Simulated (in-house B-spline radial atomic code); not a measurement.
# Mc⁴⁺: a fraction of an electron removed from 6d, part 2 of 2

Aim: the energy of Mc⁴⁺ as a fraction of an electron is removed from 6d, to see how far it bends away from a straight line.

Calculated with an in-house B-spline radial atomic code; scalar-relativistic (X2C) TPSSh, spin-polarised. Aim: the energy of Mc⁴⁺ as a fraction of an electron is removed from 6d, to see how far it bends away from a straight line. Earlier steps stand in the parts before.

### 9 0.74 electron removed from 6d

The run's settings:

```ini
Z = 115
electrons = 110.26
configuration = [Rn] 5f14 6d9.26 7s1
hamiltonian = x2c
method = tpssh
spin_polarised = True
nucleus = fermi
rms_radius = 6.103572572549927
mass_number = 290
atomic_mass = 290.196235
speed_of_light = 137.035999084
```

Results of the run:

```text
{
  "status": "converged",
  "iterations": 9,
  "energy [hartree]": {"total": -50559.576018, "kinetic": 74472.7633185, "nuclear": -142023.757509, "coulomb": 17746.8963201, "exact_exchange": -74.0856154861, "xc": -681.392531969},
  "orbitals [hartree, bohr; first row names the columns]": [
    ["name", "occ", "eps", "<r>"],
    ["1s up", 1.0, -7558.7916, 0.0082304],
    ["1s down", 1.0, -7558.7882, 0.0082304],
    ["2s up", 1.0, -1560.5668, 0.037785],
    ["2s down", 1.0, -1560.5639, 0.037785],
    ["2p up", 3.0, -1171.7287, 0.038795],
    ["2p down", 3.0, -1171.7264, 0.038795],
    ["3s up", 1.0, -423.14037, 0.10155],
    ["3s down", 1.0, -423.13862, 0.10155],
    ["3p up", 3.0, -319.52041, 0.11107],
    ["3p down", 3.0, -319.51907, 0.11107],
    ["3d up", 5.0, -251.37482, 0.10464],
    ["3d down", 5.0, -251.37287, 0.10464],
    ["4s up", 1.0, -124.32101, 0.21827],
    ["4s down", 1.0, -124.31824, 0.21827],
    ["4p up", 3.0, -90.635892, 0.24497],
    ["4p down", 3.0, -90.633724, 0.24497],
    ["4d up", 5.0, -65.131619, 0.25609],
    ["4d down", 5.0, -65.128966, 0.25609],
    ["5s up", 1.0, -34.705553, 0.43069],
    ["5s down", 1.0, -34.699931, 0.43071],
    ["5p up", 3.0, -23.375416, 0.49654],
    ["5p down", 3.0, -23.370811, 0.49654],
    ["4f up", 7.0, -43.407419, 0.24279],
    ["4f down", 7.0, -43.404979, 0.24279],
    ["5d up", 5.0, -14.089058, 0.5631],
    ["5d down", 5.0, -14.083984, 0.56306],
    ["6s up", 1.0, -8.3844035, 0.86632],
    ["6s down", 1.0, -8.3696029, 0.86559],
    ["6p up", 3.0, -5.1687959, 1.0651],
    ["6p down", 3.0, -5.1413573, 1.0614],
    ["5f up", 7.0, -6.0345646, 0.65658],
    ["5f down", 7.0, -6.027354, 0.65603],
    ["6d up", 5.0, -2.634886, 1.4029],
    ["6d down", 4.26, -2.5828315, 1.3979],
    ["7s up", 1.0, -2.3668714, 1.8675]
  ],
  "sum_r [bohr^k]": {"-1": 1353.308, "1": 51.71528, "2": 48.68462},
  "energy_minus_base [hartree]": 1.77206155
}
```

It took 0.52 s on 1 thread, shared host.

### 10 0.82 electron removed from 6d

Changes to the settings of step 9:

```diff
@@ -1,4 +1,4 @@
 Z = 115
-electrons = 110.26
-configuration = [Rn] 5f14 6d9.26 7s1
+electrons = 110.18
+configuration = [Rn] 5f14 6d9.18 7s1
 hamiltonian = x2c
```

Results of the run:

```text
{
  "status": "converged",
  "iterations": 9,
  "energy [hartree]": {"total": -50559.3677473, "kinetic": 74472.5928765, "nuclear": -142018.033888, "coulomb": 17741.4961648, "exact_exchange": -74.0789880378, "xc": -681.343912551},
  "orbitals [hartree, bohr; first row names the columns]": [
    ["name", "occ", "eps", "<r>"],
    ["1s up", 1.0, -7558.8416, 0.0082304],
    ["1s down", 1.0, -7558.8382, 0.0082304],
    ["2s up", 1.0, -1560.6172, 0.037785],
    ["2s down", 1.0, -1560.6141, 0.037785],
    ["2p up", 3.0, -1171.7791, 0.038795],
    ["2p down", 3.0, -1171.7766, 0.038795],
    ["3s up", 1.0, -423.19041, 0.10155],
    ["3s down", 1.0, -423.18858, 0.10155],
    ["3p up", 3.0, -319.57043, 0.11107],
    ["3p down", 3.0, -319.56901, 0.11107],
    ["3d up", 5.0, -251.42492, 0.10464],
    ["3d down", 5.0, -251.4228, 0.10464],
    ["4s up", 1.0, -124.37087, 0.21827],
    ["4s down", 1.0, -124.36791, 0.21827],
    ["4p up", 3.0, -90.685689, 0.24497],
    ["4p down", 3.0, -90.683379, 0.24497],
    ["4d up", 5.0, -65.181422, 0.25609],
    ["4d down", 5.0, -65.17858, 0.25609],
    ["5s up", 1.0, -34.755167, 0.43068],
    ["5s down", 1.0, -34.749105, 0.4307],
    ["5p up", 3.0, -23.424882, 0.49654],
    ["5p down", 3.0, -23.419921, 0.49654],
    ["4f up", 7.0, -43.457216, 0.24279],
    ["4f down", 7.0, -43.45461, 0.24279],
    ["5d up", 5.0, -14.138406, 0.5631],
    ["5d down", 5.0, -14.133009, 0.56305],
    ["6s up", 1.0, -8.4333299, 0.86625],
    ["6s down", 1.0, -8.417343, 0.86542],
    ["6p up", 3.0, -5.216787, 1.0647],
    ["6p down", 3.0, -5.1869349, 1.0609],
    ["5f up", 7.0, -6.0837553, 0.65654],
    ["5f down", 7.0, -6.0760399, 0.65593],
    ["6d up", 5.0, -2.6795344, 1.4003],
    ["6d down", 4.18, -2.6239531, 1.3955],
    ["7s up", 1.0, -2.4054633, 1.8627]
  ],
  "sum_r [bohr^k]": {"-1": 1353.258, "1": 51.57189, "2": 48.40118},
  "energy_minus_base [hartree]": 1.98033222
}
```

Wall time 0.52 s (1 thread, shared host).

### 11 0.97 electron removed from 6d

Changes to the settings of step 10:

```diff
@@ -1,4 +1,4 @@
 Z = 115
-electrons = 110.18
-configuration = [Rn] 5f14 6d9.18 7s1
+electrons = 110.03
+configuration = [Rn] 5f14 6d9.03 7s1
 hamiltonian = x2c
```

Results of the run:

```text
{
  "status": "converged",
  "iterations": 9,
  "energy [hartree]": {"total": -50558.9683529, "kinetic": 74472.2649473, "nuclear": -142007.239976, "coulomb": 17731.325837, "exact_exchange": -74.066731849, "xc": -681.252429712},
  "orbitals [hartree, bohr; first row names the columns]": [
    ["name", "occ", "eps", "<r>"],
    ["1s up", 1.0, -7558.936, 0.0082304],
    ["1s down", 1.0, -7558.9326, 0.0082304],
    ["2s up", 1.0, -1560.7122, 0.037785],
    ["2s down", 1.0, -1560.7088, 0.037785],
    ["2p up", 3.0, -1171.8741, 0.038795],
    ["2p down", 3.0, -1171.8713, 0.038795],
    ["3s up", 1.0, -423.28478, 0.10155],
    ["3s down", 1.0, -423.2828, 0.10155],
    ["3p up", 3.0, -319.66474, 0.11107],
    ["3p down", 3.0, -319.66317, 0.11107],
    ["3d up", 5.0, -251.51938, 0.10464],
    ["3d down", 5.0, -251.51696, 0.10464],
    ["4s up", 1.0, -124.46488, 0.21827],
    ["4s down", 1.0, -124.46158, 0.21827],
    ["4p up", 3.0, -90.779577, 0.24497],
    ["4p down", 3.0, -90.776999, 0.24497],
    ["4d up", 5.0, -65.275322, 0.25609],
    ["4d down", 5.0, -65.272122, 0.25609],
    ["5s up", 1.0, -34.848698, 0.43068],
    ["5s down", 1.0, -34.841804, 0.4307],
    ["5p up", 3.0, -23.51813, 0.49653],
    ["5p down", 3.0, -23.512493, 0.49654],
    ["4f up", 7.0, -43.551104, 0.24279],
    ["4f down", 7.0, -43.548183, 0.24278],
    ["5d up", 5.0, -14.231426, 0.56308],
    ["5d down", 5.0, -14.225418, 0.56304],
    ["6s up", 1.0, -8.5255239, 0.86611],
    ["6s down", 1.0, -8.507283, 0.8651],
    ["6p up", 3.0, -5.3071865, 1.0639],
    ["6p down", 3.0, -5.2727597, 1.0599],
    ["5f up", 7.0, -6.1764697, 0.65646],
    ["5f down", 7.0, -6.1677956, 0.65576],
    ["6d up", 5.0, -2.7636363, 1.3956],
    ["6d down", 4.03, -2.7013746, 1.3912],
    ["7s up", 1.0, -2.4781513, 1.854]
  ],
  "sum_r [bohr^k]": {"-1": 1353.164, "1": 51.30459, "2": 47.8761},
  "energy_minus_base [hartree]": 2.37972667
}
```

Wall time 0.51 s (1 thread, shared host).

### 12 1 electron removed from 6d

Changes to the settings of step 11:

```diff
@@ -1,4 +1,4 @@
 Z = 115
-electrons = 110.03
-configuration = [Rn] 5f14 6d9.03 7s1
+electrons = 110.0
+configuration = [Rn] 5f14 6d9 7s1
 hamiltonian = x2c
```

Results of the run:

```text
{
  "status": "converged",
  "iterations": 9,
  "energy [hartree]": {"total": -50558.8870786, "kinetic": 74472.1980504, "nuclear": -142005.071532, "coulomb": 17729.2847947, "exact_exchange": -74.0643076183, "xc": -681.234084529},
  "orbitals [hartree, bohr; first row names the columns]": [
    ["name", "occ", "eps", "<r>"],
    ["1s up", 1.0, -7558.955, 0.0082304],
    ["1s down", 1.0, -7558.9516, 0.0082304],
    ["2s up", 1.0, -1560.7313, 0.037785],
    ["2s down", 1.0, -1560.7278, 0.037785],
    ["2p up", 3.0, -1171.8932, 0.038795],
    ["2p down", 3.0, -1171.8903, 0.038795],
    ["3s up", 1.0, -423.30374, 0.10155],
    ["3s down", 1.0, -423.30172, 0.10155],
    ["3p up", 3.0, -319.68369, 0.11107],
    ["3p down", 3.0, -319.68208, 0.11107],
    ["3d up", 5.0, -251.53835, 0.10464],
    ["3d down", 5.0, -251.53588, 0.10464],
    ["4s up", 1.0, -124.48376, 0.21827],
    ["4s down", 1.0, -124.48039, 0.21827],
    ["4p up", 3.0, -90.798436, 0.24497],
    ["4p down", 3.0, -90.795803, 0.24497],
    ["4d up", 5.0, -65.294182, 0.25609],
    ["4d down", 5.0, -65.29091, 0.25609],
    ["5s up", 1.0, -34.867483, 0.43068],
    ["5s down", 1.0, -34.860421, 0.4307],
    ["5p up", 3.0, -23.536857, 0.49653],
    ["5p down", 3.0, -23.531083, 0.49654],
    ["4f up", 7.0, -43.569963, 0.24279],
    ["4f down", 7.0, -43.566978, 0.24278],
    ["5d up", 5.0, -14.250107, 0.56308],
    ["5d down", 5.0, -14.243975, 0.56303],
    ["6s up", 1.0, -8.5440336, 0.86608],
    ["6s down", 1.0, -8.5253372, 0.86503],
    ["6p up", 3.0, -5.3253309, 1.0637],
    ["6p down", 3.0, -5.2899814, 1.0597],
    ["5f up", 7.0, -6.1950874, 0.65644],
    ["5f down", 7.0, -6.1862197, 0.65572],
    ["6d up", 5.0, -2.7805165, 1.3946],
    ["6d down", 4.0, -2.7169081, 1.3903],
    ["7s up", 1.0, -2.4927399, 1.8522]
  ],
  "sum_r [bohr^k]": {"-1": 1353.146, "1": 51.25136, "2": 47.77206},
  "energy_minus_base [hartree]": 2.46100091
}
```

It took 0.51 s on 1 thread, shared host.

### 13 Energy against the fraction

What follows sums up all 2 parts.

| fraction | energy change (eV) | less the straight line (eV) | level 6d down (eV) | sum of <r²> (bohr²) |
| --- | --- | --- | --- | --- |
| 0 | 0.0000 | 0.0000 | -60.092 | 51.428 |
| 0.02 | 1.2045 | -0.1348 | -60.363 | 51.351 |
| 0.19 | 11.6630 | -1.0608 | -62.680 | 50.702 |
| 0.33 | 20.5724 | -1.5268 | -64.600 | 50.176 |
| 0.4 | 25.1281 | -1.6588 | -65.564 | 49.917 |
| 0.5 | 31.7535 | -1.7301 | -66.945 | 49.550 |
| 0.6 | 38.5174 | -1.6630 | -68.332 | 49.187 |
| 0.74 | 48.2203 | -1.3355 | -70.282 | 48.685 |
| 0.82 | 53.8876 | -1.0256 | -71.401 | 48.401 |
| 0.97 | 64.7557 | -0.2026 | -73.508 | 47.876 |
| 1 | 66.9672 | 0.0000 | -73.931 | 47.772 |

From fraction 0 to 1 the energy changes by 66.967 eV. It sags under the straight line by up to 1.73 eV (at 0.5). Slater's transition state, the slope from the orbital energy at fraction 0.5 (Janak's theorem), gives 66.945 eV for the whole step. Here exact exchange is taken at spherical fractional occupations, which leaves self-interaction in open p, d and f shells; that spoils the energies somewhat, at whole numbers too.
